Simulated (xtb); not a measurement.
# C2H5BCl2 (ethyldichloroborane) at GFN2-xTB

Wanted: a structure relaxation of C2H5BCl2 (ethyldichloroborane). 

Program for the calculation: xtb 6.7.1.

3 further runs of the same task are left out: 2 that didn't finish, 1 set aside as unsound or not needed.

## (1) The system as given

C2H5BCl2: 10 atoms, total charge 0, spin state singlet. As SMILES, `CCB(Cl)Cl`. Geometry: a rough force-field guess. The run starts from this shape.

Bond lengths: C1–C2 1.504 Å, C2–B3 1.614 Å, B3–Cl4 1.802 Å, B3–Cl5 1.842 Å, C1–H6 1.090 Å, C1–H7 1.160 Å, C1–H8 1.075 Å, C2–H9 1.101 Å, C2–H10 1.129 Å. Some angles: C1–C2–B3 112.2°, C2–B3–Cl4 120.2°, C2–B3–Cl5 119.6°, Cl4–B3–Cl5 119.5°, C1–C2–H9 107.0°, C1–C2–H10 109.1°, B3–C2–H9 111.7°, B3–C2–H10 110.4°, C2–C1–H6 112.2°, C2–C1–H7 107.2°.

## (2) A geometry optimisation at GFN2-xTB

The input, input.xyz:

```xyz
10

C     -0.613400    -0.533900     0.934200
C      0.588800     0.032400     0.230600
B      0.243000     0.530300    -1.265700
Cl    -0.213700    -0.663300    -2.536100
Cl     0.561500     2.282100    -1.739500
H     -1.072400    -1.349700     0.375100
H     -1.409600     0.308400     0.983200
H     -0.369500    -0.790200     1.948800
H      1.361100    -0.751700     0.230200
H      1.007200     0.884200     0.842100
```

Command:

```console
xtb input.xyz -o --json > run.log 2> xtb.err
```

The log of the run:

```text
* xtb version 6.7.1
[...]
          :  # basis functions                  37          :
[...]
          :  # electrons                        30          :
[...]
          :  Hamiltonian                  GFN2-xTB          :
[...]
          :  net charge                          0          :
          :  unpaired electrons                  0          :
[...]
   *** convergence criteria satisfied after 16 iterations ***
[...]
   *** GEOMETRY OPTIMIZATION CONVERGED AFTER 42 ITERATIONS ***
[...]
   *** convergence criteria satisfied after 3 iterations ***
[...]
         ::                     SUMMARY                     ::
         :::::::::::::::::::::::::::::::::::::::::::::::::::::
         :: total energy             -17.225659000475 Eh    ::
         :: gradient norm              0.000459445605 Eh/a0 ::
         :: HOMO-LUMO gap              4.373717269102 eV    ::
         ::.................................................::
         :: SCC energy               -17.348692961421 Eh    ::
         :: -> isotropic ES            0.038603009325 Eh    ::
         :: -> anisotropic ES          0.000980163120 Eh    ::
         :: -> anisotropic XC          0.003061801942 Eh    ::
         :: -> dispersion             -0.006159325026 Eh    ::
         :: repulsion energy           0.123033960946 Eh    ::
         :: add. restraining           0.000000000000 Eh    ::
         :: total charge              -0.000000000000 e     ::
         :::::::::::::::::::::::::::::::::::::::::::::::::::::
[...]
        15        2.0000           -0.4221373             -11.4869 (HOMO)
        16                         -0.2614062              -7.1132 (LUMO)
[...]
     #   Z          covCN         q      C6AA      α(0)
     1   6          3.750    -0.110    22.667     6.790
     2   6          3.730    -0.146    23.426     6.909
     3   5          2.545     0.404    16.666     7.020
     4  17          0.933    -0.200   105.435    15.709
     5  17          0.934    -0.218   106.017    15.752
     6   1          0.925     0.045     2.387     2.416
     7   1          0.925     0.044     2.391     2.418
     8   1          0.925     0.046     2.365     2.405
     9   1          0.924     0.067     2.117     2.275
    10   1          0.924     0.067     2.124     2.279
[...]
     #   Z sym  total        # sym  WBO       # sym  WBO       # sym  WBO
 ---------------------------------------------------------------------------
     1   6      3.994 --     2      1.018     7      0.988     6      0.988
                             8      0.988
     2   6      3.992 --     3      1.035     1      1.018    10      0.948
                             9      0.945
     3   5      3.351 --     4      1.138     5      1.113     2      1.035
     4  17      1.244 --     3      1.138
     5  17      1.217 --     3      1.113
     6   1      0.998 --     1      0.988
     7   1      0.998 --     1      0.988
     8   1      0.998 --     1      0.988
     9   1      0.995 --     2      0.945
    10   1      0.996 --     2      0.948
 ---------------------------------------------------------------------------
[...]
molecular dipole:
                 x           y           z       tot (Debye)
 q only:        0.056      -0.255       0.867
   full:        0.078      -0.187       0.699       1.849
molecular quadrupole (traceless):
[...]
          | TOTAL ENERGY              -17.225659000475 Eh   |
          | GRADIENT NORM               0.000459445605 Eh/α |
          | HOMO-LUMO GAP               4.373717269102 eV   |
           -------------------------------------------------
[...]
```

Standard error:

```text
normal termination of xtb
```

It also wrote xtbopt.xyz:

```text
10
 energy: -17.225659000475 gnorm: 0.000459445605 xtb: 6.7.1 (unknown-commit)
C           -0.58397380398405       -0.66689150762048        0.88538604629669
C            0.50053390289140        0.21708161358475        0.26436547696837
B            0.29144491744137        0.58902382538954       -1.26548915879240
Cl          -1.04214540094906        0.00175626378612       -2.16825222285685
Cl           1.42564267559882        1.61256753522046       -2.06288573911426
H           -0.65406638315339       -1.61386494126729        0.35696481832624
H           -1.55280268144435       -0.17773641011787        0.83188206344949
H           -0.35724535814133       -0.87029415260859        1.92904683794689
H            1.46919364030186       -0.27963136351486        0.38054908667826
H            0.58641849143867        1.13658913714832        0.85133279109756
```

Wall time 0.2 s (1 thread of Arm Neoverse V2, shared host).

The path in brief:

```tsv
step	energy from the first frame kept (eV)
0	0.0000
2	-0.2940
4	-0.3701
6	-0.3717
8	-0.3726
10	-0.3740
12	-0.3755
14	-0.3778
16	-0.3812
18	-0.3846
20	-0.3888
22	-0.3904
24	-0.3912
26	-0.3922
28	-0.3930
30	-0.3937
32	-0.3943
34	-0.3949
36	-0.3956
38	-0.3963
40	-0.3967
41	-0.3968
```

After the run. Bond lengths: C1–C2 1.531 Å, C2–B3 1.588 Å, B3–Cl4 1.714 Å, B3–Cl5 1.723 Å, C1–H6 1.087 Å, C1–H7 1.087 Å, C1–H8 1.087 Å, C2–H9 1.095 Å, C2–H10 1.094 Å. Some angles: C1–C2–B3 115.6°, C2–B3–Cl4 122.0°, C2–B3–Cl5 119.9°, Cl4–B3–Cl5 118.2°, C1–C2–H9 108.8°, C1–C2–H10 108.9°, B3–C2–H9 109.0°, B3–C2–H10 109.3°, C2–C1–H6 110.6°, C2–C1–H7 110.6°.

## (3) Summary of results

Level: GFN2-xTB.

| quantity | value |
| --- | --- |
| total energy at the end | -17.22566 Eh |
| dipole moment | 1.85 D |
| HOMO energy | -11.49 eV |
| LUMO energy | -7.11 eV |
| HOMO–LUMO gap | 4.37 eV |
| dispersion energy | -16.17 kJ/mol |
| mean polarisability (D4 model) | 64.0 bohr³ |

**Reading.** At the final geometry: Bond lengths: C1–C2 1.531 Å, C2–B3 1.588 Å, B3–Cl4 1.714 Å, B3–Cl5 1.723 Å, C1–H6 1.087 Å, C1–H7 1.087 Å, C1–H8 1.087 Å, C2–H9 1.095 Å, C2–H10 1.094 Å. Some angles: C1–C2–B3 115.6°, C2–B3–Cl4 122.0°, C2–B3–Cl5 119.9°, Cl4–B3–Cl5 118.2°, C1–C2–H9 108.8°, C1–C2–H10 108.9°, B3–C2–H9 109.0°, B3–C2–H10 109.3°, C2–C1–H6 110.6°, C2–C1–H7 110.6°. The optimisation took 42 steps and changed the energy by -0.397 eV.
